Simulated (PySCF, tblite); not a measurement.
# bromocyclopropane (C₃H₅Br): geometry, infrared bands, NMR shifts and spin-spin couplings

Aim: predict the infrared bands, NMR shifts and spin-spin couplings of bromocyclopropane (C₃H₅Br) (`BrC1CC1`).

Computed with tblite 0.8.0 and PySCF 2.14.0, with density-fitted response routines of our own, on a single molecule in the gas phase. Atoms count from 0, in the outputs and in this text.

### 1 The starting structure

9 atoms, charge 0, multiplicity 1; geometry from: force field or distance geometry start.

Bonds of the start (Å): Br0–C1 1.92, C1–C2 1.49, C2–C3 1.53, C3–C1 1.52, C1–H4 1.12, C2–H5 1.12, C2–H6 1.10, C3–H7 1.12, C3–H8 1.09.

### 2 Geometry optimisation with GFN2-xTB

The job: settings as JSON, then the geometry in Å.

```
{"job": {"kind": "relax", "xc": "GFN2-xTB", "basis": "xTB"}, "charge": 0, "multiplicity": 1}
Br     2.194600    -0.230300    -0.973200
C      0.759500    -0.086800     0.290000
C     -0.563200    -0.735200     0.061300
C     -0.398700     0.762200    -0.217000
H      1.039200     0.102500     1.359300
H     -1.266200    -0.913000     0.918900
H     -0.568900    -1.440800    -0.788700
H     -0.787900     1.456500     0.576500
H     -0.394800     1.090900    -1.252300
```

The run is started by

```sh
$ OMP_NUM_THREADS=1 python probes_run.py task.json out
```

The driver reads the jobs from task.json and runs them one after another.

Output:

```text
step      E/eV     max force
  0    -354.08209    1.735
  1    -354.21336    0.973
  2    -354.28993    0.522
  3    -354.31524    0.566
  4    -354.35373    0.572
  5    -354.37877    0.472
  6    -354.39700    0.308
  7    -354.40286    0.196
  8    -354.40551    0.147
  9    -354.40747    0.141
 10    -354.40930    0.135
 11    -354.41033    0.111
 12    -354.41090    0.071
 13    -354.41130    0.069
 14    -354.41163    0.064
 15    -354.41186    0.043
 16    -354.41202    0.036
 17    -354.41215    0.029
 18    -354.41225    0.036
 19    -354.41234    0.028
 20    -354.41241    0.034
 21    -354.41247    0.029
 22    -354.41251    0.014
 23    -354.41252    0.008
```

The steps of the relaxation:

```csv
step,energy from step 0 (eV),largest force (eV/Å)
0,0.0000,1.7353
1,-0.1313,0.9732
2,-0.2078,0.5219
3,-0.2332,0.5656
4,-0.2716,0.5716
5,-0.2967,0.4718
6,-0.3149,0.3078
7,-0.3208,0.1960
8,-0.3234,0.1467
9,-0.3254,0.1410
10,-0.3272,0.1345
11,-0.3282,0.1112
12,-0.3288,0.0707
13,-0.3292,0.0691
14,-0.3295,0.0642
15,-0.3298,0.0430
16,-0.3299,0.0356
17,-0.3301,0.0287
18,-0.3302,0.0364
19,-0.3302,0.0280
20,-0.3303,0.0345
21,-0.3304,0.0290
22,-0.3304,0.0143
23,-0.3304,0.0076
```

Close pairs (by a distance rule), those that changed most:

```csv
bond,before (Å),after (Å),change (Å)
C3–H7,1.124,1.080,-0.044
C2–H5,1.123,1.080,-0.043
C1–H4,1.121,1.080,-0.041
C2–C3,1.532,1.500,-0.032
C1–C3,1.523,1.493,-0.030
C2–H6,1.105,1.080,-0.025
Br0–C1,1.917,1.929,+0.012
C3–H8,1.086,1.080,-0.007
```

The final coordinates are the input of the step that follows.

### 3 Harmonic vibrations with GFN2-xTB

The job: settings as JSON, then the geometry in Å.

```
{"job": {"kind": "ir", "xc": "GFN2-xTB", "basis": "xTB"}, "charge": 0, "multiplicity": 1}
Br     2.215134    -0.362417    -0.893835
C      0.742079    -0.020800     0.304393
C     -0.563812    -0.698317     0.054232
C     -0.420046     0.774397    -0.190466
H      1.102647     0.110718     1.313895
H     -1.129329    -1.035128     0.910373
H     -0.644185    -1.348965    -0.803430
H     -0.885665     1.468583     0.493499
H     -0.403261     1.117922    -1.213840
```

Output:

```text
mode    cm-1     km/mol
  1     262.0      4.73
  2     295.2      1.67
  3     529.5     11.77
  4     791.3      0.50
  5     838.2      1.75
  6     969.5      0.40
  7     987.7      7.26
  8    1047.2      0.70
  9    1068.7      0.00
 10    1080.5      6.90
 11    1082.2      0.04
 12    1143.4      0.33
 13    1215.8     53.84
 14    1319.8      5.19
 15    1430.5      4.21
 16    1471.7     14.11
 17    3067.2      5.04
 18    3087.4     11.58
 19    3089.0      2.62
 20    3098.3      1.54
 21    3112.7     32.29
```

The strongest bands and the atoms that carry them (share of the mass-weighted mode):

```csv
cm⁻¹,km/mol,atoms
530,11.8,"C1 57 %, Br0 13 %"
988,7.3,"C1 38 %, C3 24 %, C2 23 %"
1080,6.9,"H5 22 %, H7 21 %, H6 17 %, C2 15 %"
1216,53.8,H4 71 %
1320,5.2,"C1 33 %, C2 14 %, C3 14 %"
1472,14.1,"H8 16 %, C3 16 %, C2 16 %, H6 16 %"
3087,11.6,"H7 71 %, H5 18 %"
3113,32.3,"H6 33 %, H8 29 %, H5 14 %, H7 12 %"
```

### 4 Shielding tensors: PBE0/pcSseg-1

Settings changed since step 3:

```diff
@@ -1,2 +1,2 @@
-{"job": {"kind": "ir", "xc": "GFN2-xTB", "basis": "xTB"}, "charge": 0, "multiplicity": 1}
+{"job": {"kind": "nmr", "xc": "PBE0", "basis": "pcSseg-1"}, "charge": 0, "multiplicity": 1}
 Br     2.215134    -0.362417    -0.893835
```

With the program's defaults for keys left out, this is: GIAO PBE0/pcSseg-1 NMR shielding, non-relativistic, gas phase.

Output:

```text
coarse grid: 35232 points
cycle   1  E = -2690.6935967198  dE = -7.293e-01  |g| = 7.108e-01  |ddm| = 2.701e+00
cycle   2  E = -2690.6968467172  dE = -3.250e-03  |g| = 4.113e-01  |ddm| = 4.100e-01
cycle   3  E = -2690.7142353971  dE = -1.739e-02  |g| = 1.293e-01  |ddm| = 3.165e-01
cycle   4  E = -2690.7178565430  dE = -3.621e-03  |g| = 2.236e-02  |ddm| = 1.234e-01
cycle   5  E = -2690.7179565294  dE = -9.999e-05  |g| = 3.208e-03  |ddm| = 1.808e-02
cycle   6  E = -2690.7179580391  dE = -1.510e-06  |g| = 1.343e-03  |ddm| = 4.520e-03
final grid: 73560 points
cycle   7  E = -2690.7179680669  dE =  6.027e-07  |g| = 2.109e-03  |ddm| = 3.386e-03
cycle   8  E = -2690.7179665461  dE =  1.521e-06  |g| = 3.286e-03  |ddm| = 4.880e-03
cycle   9  E = -2690.7179691688  dE = -2.623e-06  |g| = 7.510e-05  |ddm| = 2.883e-03
cycle  10  E = -2690.7179691702  dE = -1.362e-09  |g| = 1.589e-05  |ddm| = 9.819e-05
cycle  11  E = -2690.7179691702  dE = -5.457e-11  |g| = 2.163e-06  |ddm| = 1.413e-05
converged SCF energy = -2690.7179691702

GIAO shielding tensors (ppm)
atom      isotropic    diamagn.    paramagn.     s11        s22        s33       span
  0 Br    2188.557    3121.469    -932.912   1620.896   1896.947   3047.828   1426.932
  1 C      155.807     247.744     -91.937    114.257    135.223    217.942    103.686
  2 C      175.007     249.548     -74.540    136.148    175.322    213.552     77.404
  3 C      174.994     249.556     -74.562    136.050    175.302    213.630     77.581
  4 H       28.868      29.531      -0.662     20.429     27.112     39.063     18.634
  5 H       30.781      29.872       0.909     24.962     26.209     41.171     16.209
  6 H       30.898      29.671       1.227     24.844     29.324     38.527     13.682
  7 H       30.774      29.866       0.907     24.957     26.203     41.160     16.203
  8 H       30.899      29.672       1.227     24.842     29.329     38.527     13.685
```

Run time: 11 s. Hardware: 1 thread of Arm Neoverse V1, shared host; peak memory 0.53 GiB.

The references, computed at this level on geometries of the same kind, shield at (ppm): 1H TMS 31.72, 13C TMS 186.9, 79Br HBr 2622. Their shielding less the atom's gives the shift. The references are single molecules in the gas phase. Atoms listed in one row are averaged.

```csv
atoms,environment,σ (ppm),δ (ppm),δ scaled to CDCl3
C1,three-membered-ring carbon bearing a halogen,155.8,31.1,13.6
"C2, C3",three-membered-ring carbon,175.0,11.9,9.7
H4,hydrogen on a three-membered-ring carbon bearing a halogen,28.87,2.85,2.79
"H5, H7",hydrogen on a three-membered-ring carbon,30.78,0.94,0.99
"H6, H8",hydrogen on a three-membered-ring carbon,30.90,0.82,0.88
Br0,bromine bonded to C,2189,433,–
```

The scaled column applies a straight-line fit of computed shieldings to shifts measured in CDCl3, with any fitted terms for Cl, Br or S neighbours (root-mean-square error 0.16 ppm for H, 1.9 ppm for C).

Charges from the same density, by scheme (e):

```csv
atoms,Mulliken,IAO,Hirshfeld,ESP fit
Br0,-0.13,-0.05,-0.05,-0.08
C1,-0.24,-0.18,-0.03,-0.26
"C2, C3",-0.18,-0.29,-0.09,-0.27
```

Mayer bond orders: Br0–C1 1.01, C1–C2 0.93, C2–C3 0.97, C3–C1 0.93.

Ring of atoms C1, C2, C3: NICS(0) -42.1, NICS(1) -8.3, NICS(1)zz -21.4 ppm (means of both faces).

The two faces differ (NICS(1)zz -24.5 and -18.3 ppm).

In rings of three or four atoms NICS is ruled by the nearby σ bonds, so it says little on aromaticity.

The fields below are evaluated on a grid from the run's orbitals.

Frontier orbitals at PBE0/pcSseg-1, with the share of their density that lies nearest to each atom:

```csv
orbital,energy (eV),lies on
HOMO,-7.52,Br0 71 %; C1 10 %
LUMO,0.08,Br0 45 %; C1 29 %
```

ELF in a plane through or near 3 of the atoms.

Ten even steps from ' ' (0.00) to '@' (1.00):
```
                                                        
                                                        
                                                        
                                  ..                    
                              --**%%##::                
        ..::--::..      ..::--%%@@@@@@%%--              
      ::==****++--    ::==++++@@@@@@@@@@++              
    ..==**######==::::**##%%**%%@@@@@@##::              
    ::++##%%%%##++--==**##%%##++##%%##--                
    ::**##%%%%##******--++++++====--..                  
    ::**##%%%%##******::::**++====--..                  
    ::++##%%%%##++--==**%%%%##**%%%%##--                
    ..==**##%%##==::::**##%%**%%@@@@@@##::              
      ::==****++--    ::==++++@@@@@@@@@@==              
        ..----::..      ..::--%%@@@@@@%%--              
                              --**%%##::                
                                                        
                                                        
                                                        
                                                        
```
The map spans 9.9 Å across and 7.8 Å up, centred on the molecule. Atoms in the plane (x, y in Å): C1 (-0.7, 0.0), H5 (1.1, 1.3), H7 (1.1, -1.3).

log10 of the density (e/Å³) in the same plane.

Ten even steps from ' ' (-4.0) to '@' (1.1):
```
                                                        
                              ....                      
                      ....::::::::::::..                
            ..........::::::----------::..              
      ....::::::::::::----====++++++==--::..            
    ..::----==============++++********==--::..          
  ..::--==++++++++++++++****####%%####++==::..          
  ::--==++++************######%%%%##**++==::..          
..::--==++****##****##########%%####**++==::..          
..--==++++**##########@@@@%%######**++==--::..          
..--==++++**##########@@@@%%######**++==--::..          
..::--==++****##****##########%%####**++==::..          
..::--==++++************######%%%%##**++==::..          
  ..::--==++++++++++++++****####%%##**++==::..          
    ..::----==============++++********==--::..          
      ....::::::::::::----====++++++==--::..            
            ..........::::::----------::..              
                      ....::::::::::::..                
                              ....                      
                                                        
```
The map spans 9.9 Å across and 7.8 Å up, centred on the molecule. Atoms in the plane (x, y in Å): C1 (-0.7, 0.0), H5 (1.1, 1.3), H7 (1.1, -1.3).

On the surface of density 0.002 e/bohr³ the electrostatic potential runs from -0.73 V near Br0 to 1.06 V near H4.

### 5 Indirect couplings: B3LYP/pcSseg-1+pcJ-1

Settings changed since step 4:

```diff
@@ -1,2 +1,2 @@
-{"job": {"kind": "nmr", "xc": "PBE0", "basis": "pcSseg-1"}, "charge": 0, "multiplicity": 1}
+{"job": {"kind": "j", "xc": "B3LYP", "basis": "pcJ-1"}, "charge": 0, "multiplicity": 1}
 Br     2.215134    -0.362417    -0.893835
```

With the program's defaults for keys left out, this is: B3LYP/pcJ-1 Br:pcSseg-1 indirect spin-spin coupling, non-relativistic, gas phase.

Output:

```text
coarse grid: 35232 points
cycle   1  E = -2691.1855977495  dE = -7.695e-01  |g| = 7.641e-01  |ddm| = 2.486e+00
cycle   2  E = -2691.1826427464  dE =  2.955e-03  |g| = 4.955e-01  |ddm| = 4.971e-01
cycle   3  E = -2691.2104432558  dE = -2.780e-02  |g| = 1.644e-01  |ddm| = 4.036e-01
cycle   4  E = -2691.2164974153  dE = -6.054e-03  |g| = 2.673e-02  |ddm| = 1.641e-01
cycle   5  E = -2691.2166528342  dE = -1.554e-04  |g| = 7.103e-03  |ddm| = 2.935e-02
cycle   6  E = -2691.2166652203  dE = -1.239e-05  |g| = 1.680e-03  |ddm| = 7.001e-03
cycle   7  E = -2691.2166657823  dE = -5.620e-07  |g| = 4.060e-04  |ddm| = 1.509e-03
final grid: 73560 points
cycle   8  E = -2691.2166689214  dE = -9.758e-09  |g| = 4.875e-04  |ddm| = 1.145e-03
cycle   9  E = -2691.2166689042  dE =  1.720e-08  |g| = 6.031e-04  |ddm| = 9.818e-04
cycle  10  E = -2691.2166689539  dE = -4.977e-08  |g| = 7.572e-05  |ddm| = 5.130e-04
cycle  11  E = -2691.2166689553  dE = -1.409e-09  |g| = 8.859e-06  |ddm| = 6.966e-05
cycle  12  E = -2691.2166689554  dE = -2.365e-11  |g| = 1.013e-06  |ddm| = 1.153e-05
converged SCF energy = -2691.2166689554

Indirect spin-spin couplings (Hz)
  i      j    bonds     total        FC       PSO       DSO        SD
  1 C    2 C    1     15.401    16.847    -1.400     0.273    -0.319
  1 C    3 C    1     15.417    16.862    -1.398     0.273    -0.320
  1 C    4 H    1    202.218   200.917    -0.573     1.404     0.470
  1 C    5 H    2     -0.648    -0.825     0.398    -0.113    -0.108
  1 C    6 H    2     -4.428    -4.647     0.263    -0.067     0.023
  1 C    7 H    2     -0.656    -0.833     0.399    -0.114    -0.108
  1 C    8 H    2     -4.426    -4.643     0.262    -0.067     0.021
  2 C    3 C    1     14.850    15.443    -0.615     0.200    -0.178
  2 C    4 H    2     -0.032    -0.159     0.384    -0.225    -0.032
  2 C    5 H    1    166.523   164.552     0.742     0.876     0.353
  2 C    6 H    1    172.700   170.807     0.577     0.956     0.360
  2 C    7 H    2     -2.174    -2.330     0.530    -0.319    -0.055
  2 C    8 H    2     -2.131    -2.270     0.464    -0.251    -0.074
  3 C    4 H    2     -0.031    -0.159     0.386    -0.226    -0.032
  3 C    5 H    2     -2.177    -2.333     0.530    -0.319    -0.055
  3 C    6 H    2     -2.121    -2.260     0.465    -0.252    -0.074
  3 C    7 H    1    166.634   164.665     0.741     0.876     0.353
  3 C    8 H    1    172.650   170.756     0.578     0.956     0.360
  4 H    5 H    3      8.472     8.024     0.385    -0.061     0.123
  4 H    6 H    3      4.434     4.218     2.700    -2.476    -0.008
  4 H    7 H    3      8.448     8.001     0.391    -0.067     0.123
  4 H    8 H    3      4.447     4.232     2.701    -2.478    -0.008
  5 H    6 H    2     -7.702    -8.316     3.206    -2.745     0.152
  5 H    7 H    3     11.924    11.686     0.508    -0.409     0.140
  5 H    8 H    3      8.107     7.947     2.813    -2.642    -0.010
  6 H    7 H    3      8.079     7.919     2.812    -2.642    -0.010
  6 H    8 H    3     12.672    12.224     0.294     0.018     0.136
  7 H    8 H    2     -7.716    -8.331     3.203    -2.741     0.153
```

Wall time 28 s (1 thread of Arm Neoverse V1, shared host); peak memory 0.78 GiB.

A choice of the couplings up to four bonds, sorted by the number of bonds, with means over like pairs; isotopes 13C, 1H:

```csv
pair,bonds,J (Hz),Fermi contact (Hz),dihedral (°)
C1–H4,1,202.2,200.9,–
C2–H6,1,172.7,170.8,–
C2–H5,1,166.6,164.6,–
C1–C2,1,15.4,16.9,–
C2–C3,1,14.8,15.4,–
H5–H6,2,-7.7,-8.3,–
C1–H6,2,-4.4,-4.6,–
C2–H7,2,-2.2,-2.3,–
C2–H8,2,-2.1,-2.3,–
H6–H8,3,12.7,12.2,0
H5–H7,3,11.9,11.7,0
H4–H5,3,8.5,8.0,1
H5–H8,3,8.1,7.9,-145
H4–H6,3,4.4,4.2,-142
```

The response was solved for the nuclei of C, H alone, so couplings that need other nuclei can be missing.

Quadrupole couplings from the field gradients of the same density:

```csv
atom,isotope,eQq/h (MHz),η
Br0,79Br,585.6,0.02
```

Joined with the shifts from before (PBE0/pcSseg-1, scaled to CDCl3), the couplings predict the line list below for 300 MHz. H–H couplings in it are scaled by factors fitted to measured ones, so they differ from the table. Couplings to quadrupolar nuclei are left out.

1H NMR δ 2.79 (tt, J = 7.7, 4.1 Hz, 1H), 0.99 (m, 2H), 0.88 (m, 2H).

### 6 What came out

| quantity | value |
| --- | --- |
| strongest single infrared mode (GFN2-xTB) | 1216 cm⁻¹, 54 km/mol |
| zero-point energy (GFN2-xTB) | 44.3 kcal/mol |
| 13C shifts against TMS (PBE0/pcSseg-1, means over atoms taken as alike) | 31.1, 11.9 ppm |
| 1H shifts against TMS (PBE0/pcSseg-1, means over atoms taken as alike) | 2.85, 0.94, 0.82 ppm |
| 79Br shifts against HBr (PBE0/pcSseg-1) | 433 ppm |
| surface potential, least and greatest | -0.73 V and 1.06 V |
| largest coupling of the table (B3LYP/pcSseg-1+pcJ-1) | 1J(C,H) C1–H4, 202.2 Hz |

Relaxing lowered the energy by 0.330 eV in 23 steps; the close pair that moved most is C3–H7, from 1.124 to 1.080 Å. No mode is imaginary among the 21: a minimum at this level. The strongest single mode, at 1216 cm⁻¹, moves mainly H4. Unscaled tight-binding wavenumbers are off by several per cent, some by more. Its intensities can rank the bands wrongly. C1 stands next to heavy halogen, whose spin-orbit shielding this run leaves out, so the computed shift lies too far downfield, most of all for carbon beside Br or I. The most deshielded hydrogen is H4 (hydrogen on a three-membered-ring carbon bearing a halogen), at 2.85 ppm: its carbon carries Br, which withdraws density. At PBE0/pcSseg-1: The widest tensor belongs to Br0: span 1427 ppm, with a paramagnetic part of -933 ppm. In the run at B3LYP/pcSseg-1+pcJ-1, the largest coupling of the table is C1–H4, 202.2 Hz, of which the Fermi-contact term gives 200.9 Hz. Couplings across rotatable bonds belong to this one conformer; where others are populated, the observed values are averages. Spin-orbit coupling is left out, which matters for shieldings and couplings at and beside the heavy atoms.
